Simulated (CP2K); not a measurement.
# CH6O2Si (SMILES C[SiH](O)O) at PM3

Aim: the vertical ionisation energy of CH6O2Si at PM3, from 2 runs. 

The results are computed with CP2K 2026.2.

2 further runs of the same task are left out: 2 set aside as unsound or not needed.

### 1 The system as given

The species is CH6O2Si (10 atoms), meant as a singlet with charge 0. SMILES: `C[SiH](O)O`. The shape is that of a PBE0-D4/def2-TZVP optimisation. This is one conformer, not always the lowest.

Bond lengths: C1–Si2 1.852 Å, Si2–O3 1.647 Å, Si2–O4 1.646 Å, C1–H5 1.093 Å, C1–H6 1.093 Å, C1–H7 1.092 Å, Si2–H8 1.484 Å, O3–H9 0.958 Å, O4–H10 0.958 Å. Some angles: C1–Si2–O3 105.2°, C1–Si2–O4 112.8°, O3–Si2–O4 112.2°, C1–Si2–H8 113.0°, O3–Si2–H8 110.8°, O4–Si2–H8 103.1°, Si2–C1–H5 111.0°, Si2–C1–H6 110.6°, Si2–C1–H7 110.8°, Si2–O3–H9 117.2°.

### 2 The energy at PM3

File mol.inp:

```
&GLOBAL
  PROJECT mol
  RUN_TYPE ENERGY
  PRINT_LEVEL MEDIUM
&END GLOBAL

&FORCE_EVAL
  METHOD Quickstep
  &DFT
    &QS
      METHOD PM3
      EPS_DEFAULT 1.0E-10
      &SE
        &COULOMB
          CUTOFF [angstrom] 50
          RC_RANGE [angstrom] 0
        &END COULOMB
        &EXCHANGE
          CUTOFF [angstrom] 50
          RC_RANGE [angstrom] 0
        &END EXCHANGE
      &END SE
    &END QS
    &POISSON
      PERIODIC NONE
      POISSON_SOLVER ANALYTIC
    &END POISSON
    &SCF
      SCF_GUESS ATOMIC
      EPS_SCF 1.0E-06
      MAX_SCF 150
      ADDED_MOS 8
      &DIAGONALIZATION
        ALGORITHM STANDARD
      &END DIAGONALIZATION
      &MIXING
        METHOD DIRECT_P_MIXING
        ALPHA 0.4
      &END MIXING
    &END SCF
    &PRINT
      &MOMENTS
        PERIODIC F
        REFERENCE COM
        MAX_MOMENT 1
      &END MOMENTS
      &MO ON
        ENERGIES T
        OCCUPATION_NUMBERS T
        NDIGITS 6
        &EACH
          QS_SCF 0
        &END EACH
        ADD_LAST NUMERIC
      &END MO
      &HIRSHFELD OFF
      &END HIRSHFELD
    &END PRINT
  &END DFT
  &SUBSYS
    &CELL
      ABC 15.4 14.7 15.3
      PERIODIC NONE
    &END CELL
    &COORD
      SCALED T
      C    0.42681494   0.52355782   0.49987908
      Si   0.54437987   0.51214286   0.52296405
      O    0.55300974   0.42125850   0.58531699
      O    0.60330844   0.50387755   0.43352614
      H    0.40161364   0.46249660   0.46790523
      H    0.39042532   0.53317007   0.56048039
      H    0.41438636   0.58178912   0.45733007
      H    0.58146429   0.59308844   0.56727124
      H    0.60957468   0.40691156   0.60747386
      H    0.58818506   0.45720408   0.39252614
    &END COORD
  &END SUBSYS
&END FORCE_EVAL
```

The run is started by

```bash
OMP_NUM_THREADS=1 cp2k.psmp -i mol.inp -o mol.out
```

The log of the run, cut to the lines that bear on the results:

```text
CP2K| version string:                                       CP2K version 2026.2
[...]
 GLOBAL| Method name                                                        CP2K
[...]
 GLOBAL| Run type                                                         ENERGY
[...]
                             - Atoms:                                         10
[...]
                             - Spherical basis functions:                     22
[...]
 Number of electrons:                                                         26
[...]
     1 P_Mix/Diag. 0.40E+00    0.0     0.71918214       -26.1591395661 -2.62E+01
[...]
    17 DIIS/Diag.  0.31E-06    0.0     0.00000034       -32.1160335829 -6.74E-12
  *** SCF run converged in    17 steps ***
  Core-core repulsion energy [eV]:                           1551.37031528289344
  Core Hamiltonian energy [eV]:                             -1405.84569266550761
  Two-electron integral energy [eV]:                        -2038.89268078392661
  Electronic energy [eV]:                                   -2425.29203305747114
  Total energy [eV]:                                         -873.92171777457759
  Atomic reference energy [eV]:                               866.97477931241315
  Heat of formation [kcal/mol]:                              -160.20021938463520
[...]
 SE_DIPOLE| Moment [Debye]          0.28476065       0.18516883       0.16059721
 SE_DIPOLE| Derivative [a.u.]       0.00000000       0.00000000       0.00000000
 ENERGY| Total FORCE_EVAL ( QS ) energy [hartree]            -32.116033582908550
[...]
```

Run time: 0.28 s. Hardware: 1 thread of Arm Neoverse V1, shared host.

### 3 The doublet cation

File gas.inp:

```
&FORCE_EVAL
  METHOD Quickstep
  &DFT
    CHARGE 1
    MULTIPLICITY 2
    SPIN_POLARIZED T
    &QS
      METHOD PM3
      EPS_DEFAULT 1.0E-10
      &SE
        &COULOMB
          CUTOFF [angstrom] 50
          RC_RANGE [angstrom] 0
        &END COULOMB
        &EXCHANGE
          CUTOFF [angstrom] 50
          RC_RANGE [angstrom] 0
        &END EXCHANGE
      &END SE
    &END QS
    &POISSON
      PERIODIC NONE
      POISSON_SOLVER ANALYTIC
    &END POISSON
    &SCF
      SCF_GUESS ATOMIC
      EPS_SCF 1.0E-06
      MAX_SCF 150
      ADDED_MOS 8
      &DIAGONALIZATION
        ALGORITHM STANDARD
      &END DIAGONALIZATION
      &MIXING
        METHOD DIRECT_P_MIXING
        ALPHA 0.4
      &END MIXING
    &END SCF
    &PRINT
      &MOMENTS
        PERIODIC F
        REFERENCE COM
        MAX_MOMENT 1
      &END MOMENTS
      &MO ON
        ENERGIES T
        OCCUPATION_NUMBERS T
        NDIGITS 6
        &EACH
          QS_SCF 0
        &END EACH
        ADD_LAST NUMERIC
      &END MO
      &HIRSHFELD OFF
      &END HIRSHFELD
    &END PRINT
  &END DFT
  &SUBSYS
    &CELL
      ABC [angstrom] 15.4 14.7 15.3
      PERIODIC NONE
    &END CELL
    &COORD
      SCALED T
      C    0.42681494   0.52355782   0.49987908
      Si   0.54437987   0.51214286   0.52296405
      O    0.55300974   0.42125850   0.58531699
      O    0.60330844   0.50387755   0.43352614
      H    0.40161364   0.46249660   0.46790523
      H    0.39042532   0.53317007   0.56048039
      H    0.41438636   0.58178912   0.45733007
      H    0.58146429   0.59308844   0.56727124
      H    0.60957468   0.40691156   0.60747386
      H    0.58818506   0.45720408   0.39252614
    &END COORD
  &END SUBSYS
&END FORCE_EVAL

&GLOBAL
  PROJECT_NAME gas
  RUN_TYPE ENERGY
  PRINT_LEVEL MEDIUM
&END GLOBAL
```

The run is started by

```bash
OMP_NUM_THREADS=1 cp2k.psmp -i gas.inp -o gas.out
```

The log of the run, cut to the lines that bear on the results:

```text
CP2K| version string:                                       CP2K version 2026.2
[...]
 GLOBAL| Method name                                                        CP2K
[...]
 GLOBAL| Run type                                                         ENERGY
[...]
                             - Atoms:                                         10
[...]
                             - Spherical basis functions:                     22
[...]
 Number of electrons:                                                         13
[...]
     1 P_Mix/Diag. 0.40E+00    0.0     0.35515556       -25.6911492975 -2.57E+01
[...]
    28 DIIS/Diag.  0.20E-06    0.0     0.00000072       -31.7626863858 -1.29E-12
  *** SCF run converged in    28 steps ***
  Core-core repulsion energy [eV]:                           1551.37031528289344
  Core Hamiltonian energy [eV]:                             -1379.03647747776768
  Two-electron integral energy [eV]:                        -2073.28097873091247
  Electronic energy [eV]:                                   -2415.67696684322391
  Total energy [eV]:                                         -864.30665156033047
  Atomic reference energy [eV]:                               866.97477931241315
  Heat of formation [kcal/mol]:                                61.52849252341097
[...]
 SE_DIPOLE| Moment [Debye]         -0.58421410      -0.66863414      -1.73370150
 SE_DIPOLE| Derivative [a.u.]       0.00000000       0.00000000       0.00000000
 ENERGY| Total FORCE_EVAL ( QS ) energy [hartree]            -31.762686385833511
[...]
```

Wall time 0.32 s (1 thread of Arm Neoverse V1, shared host).

### 4 Summary of results

At PM3:

| quantity | value |
| --- | --- |
| singlet CH6O2Si: total energy | -32.11603 Eh |
| singlet CH6O2Si: dipole moment | 0.38 D |
| singlet CH6O2Si: HOMO energy | -10.03 eV |
| singlet CH6O2Si: LUMO energy | 1.31 eV |
| singlet CH6O2Si: HOMO–LUMO gap | 11.34 eV |
| singlet CH6O2Si: heat of formation | -160.2 kcal/mol |
| doublet cation: total energy | -31.76269 Eh |
| doublet cation: HOMO energy (highest over α and β) | -15.40 eV |
| doublet cation: LUMO energy (lowest over α and β) | -9.22 eV |
| doublet cation: heat of formation | 61.5 kcal/mol |
| vertical ionisation energy (to the doublet cation) | 9.615 eV |

In words: Removing an electron at fixed nuclei costs 9.62 eV (928 kJ/mol).
